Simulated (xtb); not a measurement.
# GFN0-xTB run of C2H9B2N (SMILES BCCBN)

What is the electronic atomisation energy of C2H9B2N at GFN0-xTB? 

The calculation is run with xtb 6.7.1.

11 further runs of the same task are left out: 11 set aside as unsound or not needed.

### Step 1. The structure to begin with

C2H9B2N has 14 atoms, charge 0, and is taken as a singlet. SMILES: `BCCBN`. The coordinates come from a GFN2-xTB relaxation. This is one conformer, not always the lowest.

Bond lengths: B1–C2 1.566 Å, C2–C3 1.541 Å, C3–B4 1.590 Å, B4–N5 1.381 Å, B1–H6 1.170 Å, B1–H7 1.171 Å, C2–H8 1.095 Å, C2–H9 1.097 Å, C3–H10 1.093 Å, C3–H11 1.093 Å, B4–H12 1.175 Å, N5–H13 1.007 Å, N5–H14 1.006 Å. Some angles: B1–C2–C3 117.5°, C2–C3–B4 112.7°, C3–B4–N5 120.1°, B1–C2–H8 110.5°, B1–C2–H9 106.9°, C3–C2–H8 108.8°, C3–C2–H9 108.3°, C2–B1–H6 121.6°, C2–B1–H7 119.1°, C2–C3–H10 108.3°.

### Step 2. Energy and gradient at GFN0-xTB

The input, coord:

```
$coord
     -0.453817728829      1.135120688540      4.610232545421  b
     -0.267396246635      1.446887704581      1.673371380617  c
      0.587931591894     -0.867365393942      0.125024280405  c
      0.857198667391     -0.265846671212     -2.806299986853  b
     -0.475587373785     -1.667173078929     -4.559096556488  n
      0.313656742165     -0.666997732948      5.636316036570  h
     -1.356993432833      2.761116635213      5.810624374306  h
     -2.059688092275      2.138829822374      0.903685930057  h
      1.061119013500      2.997918215890      1.313907677191  h
     -0.740356901106     -2.410100007564      0.474585818939  h
      2.408985069150     -1.491806494563      0.874073921684  h
      2.154212193028      1.380199269643     -3.537888558741  h
     -1.629359659175     -3.102609043194     -4.079616346887  h
     -0.399922739755     -1.388192811150     -6.438901618960  h
$end
```

The run is started by

```sh
xtb coord --json --grad --gfn0 > coord.out 2> xtb.err
```

What it wrote:

```text
* xtb version 6.7.1
[...]
          :  # basis functions                  38          :
[...]
          :  # electrons                        28          :
[...]
 Zeroth order Hamiltonian       ...        0 min,  0.001 sec ( 14.537%)
[...]
         ::                     SUMMARY                     ::
         :::::::::::::::::::::::::::::::::::::::::::::::::::::
         :: total energy             -14.866553734039 Eh    ::
         :: gradient norm              0.021935844445 Eh/a0 ::
         :: HOMO-LUMO gap              4.996996804979 eV    ::
         ::.................................................::
         :: H0 energy                -14.981021628899 Eh    ::
         :: repulsion energy           0.225268284427 Eh    ::
         :: electrostat energy        -0.074440870305 Eh    ::
         :: -> Gsolv                   0.000000000000 Eh    ::
         ::    -> Gsasa                0.000000000000 Eh    ::
         ::    -> Gshift               0.000000000000 Eh    ::
         :: dispersion energy         -0.003138139939 Eh    ::
         :: short-range corr.         -0.033221379323 Eh    ::
         :: add. restraining           0.000000000000 Eh    ::
         :: total charge              -0.000000000000 e     ::
         :::::::::::::::::::::::::::::::::::::::::::::::::::::
[...]
        14        2.0000           -0.4357086             -11.8562 (HOMO)
        15                         -0.2520723              -6.8592 (LUMO)
[...]
     #   Z          covCN         q      C6AA      α(0)
     1   5          2.778    -0.134    40.795    10.414
     2   6          3.723    -0.174    26.828     7.484
     3   6          3.720    -0.092    25.018     7.228
     4   5          2.676     0.106    33.866     9.524
     5   7          2.561    -1.094    55.764    11.179
     6   1          0.939     0.073     2.049     2.238
     7   1          0.939     0.071     2.076     2.253
     8   1          0.924     0.104     1.749     2.068
     9   1          0.924     0.089     1.890     2.150
    10   1          0.924     0.097     1.812     2.105
    11   1          0.924     0.075     2.027     2.226
    12   1          0.937     0.098     1.805     2.100
    13   1          0.860     0.390     0.498     1.106
    14   1          0.860     0.391     0.497     1.104
[...]
     #   Z sym  total        # sym  WBO       # sym  WBO       # sym  WBO
 ---------------------------------------------------------------------------
     1   5      2.791 --     2      0.958     6      0.890     7      0.889
     2   6      3.893 --     3      1.006     8      0.965     1      0.958
                             9      0.957
     3   6      3.913 --     2      1.006    10      0.976    11      0.968
                             4      0.943
     4   5      3.112 --     5      1.231     3      0.943    12      0.899
     5   7      3.168 --     4      1.231    14      0.963    13      0.962
     6   1      0.886 --     1      0.890
     7   1      0.886 --     1      0.889
     8   1      0.988 --     2      0.965
     9   1      0.986 --     2      0.957
    10   1      0.984 --     3      0.976
    11   1      0.988 --     3      0.968
[...]
          | TOTAL ENERGY              -14.866553734039 Eh   |
          | GRADIENT NORM               0.021935844445 Eh/α |
          | HOMO-LUMO GAP               4.996996804979 eV   |
           -------------------------------------------------
[...]
```

Standard error:

```text
normal termination of xtb
```

It took 0.041 s on 1 thread of Arm Neoverse N1, shared host.

### Step 3. The B atom: a single-point energy at GFN0-xTB

The input, input.xyz:

```xyz
1

B      0.00000000     0.00000000     0.00000000
```

Run the same way, it converges to -1.11287 Eh (log not shown).

### Step 4. The C atom: the energy at GFN0-xTB

The input, xcontrol:

```
$chrg 0
$spin 2
$end
```

The input, struc.xyz:

```xyz
1

C      0.00000000     0.00000000     0.00000000
```

Run the same way, it converges to -1.87986 Eh (log not shown).

### Step 5. The H atom: a single-point energy at GFN0-xTB

The input, mol.xyz:

```xyz
1

H      0.000000     0.000000     0.000000
```

Run the same way, it converges to -0.43814 Eh (log not shown).

### Step 6. The N atom: the energy at GFN0-xTB

The input, start.xyz:

```xyz
1

N      0.000000     0.000000     0.000000
```

Run the same way, it converges to -2.65700 Eh (log not shown).

### Step 7. What came out

At GFN0-xTB:

```
                                quantity         value
                  molecule: total energy  -14.86655 Eh
                 molecule: dipole moment        1.76 D
                   molecule: HOMO energy     -11.86 eV
                   molecule: LUMO energy      -6.86 eV
                 molecule: HOMO–LUMO gap       5.00 eV
             molecule: dispersion energy  -8.24 kJ/mol
      molecule: largest force on an atom    0.549 eV/Å
molecule: mean polarisability (D4 model)    63.2 bohr³
                    B atom: total energy   -1.11287 Eh
                   B atom: dipole moment        0.00 D
     B atom: HOMO energy (partly filled)      -7.18 eV
                     B atom: LUMO energy      -7.18 eV
  B atom: mean polarisability (D4 model)    22.1 bohr³
                    C atom: total energy   -1.87986 Eh
                   C atom: dipole moment        0.00 D
     C atom: HOMO energy (partly filled)      -9.80 eV
                     C atom: LUMO energy      -9.80 eV
  C atom: mean polarisability (D4 model)    12.3 bohr³
                    H atom: total energy   -0.43814 Eh
                   H atom: dipole moment        0.00 D
     H atom: HOMO energy (partly filled)     -11.92 eV
  H atom: mean polarisability (D4 model)     5.0 bohr³
                    N atom: total energy   -2.65700 Eh
                   N atom: dipole moment        0.00 D
     N atom: HOMO energy (partly filled)     -11.54 eV
  N atom: mean polarisability (D4 model)     7.5 bohr³
           electronic atomisation energy     62.065 eV
```

**Reading.** The method runs without spin polarisation, so open shells lack the exchange term that lowers high spin: such energies come out too high. The largest force (molecule) is 0.55 eV/Å: the shape isn't a stationary point for this species at this level. Taking the molecule apart into free atoms costs 62.06 eV (1431 kcal/mol), before zero-point energy and without spin-orbit coupling. Tight-binding and semi-empirical models aren't fitted to free atoms, so this value can be far from the true one.
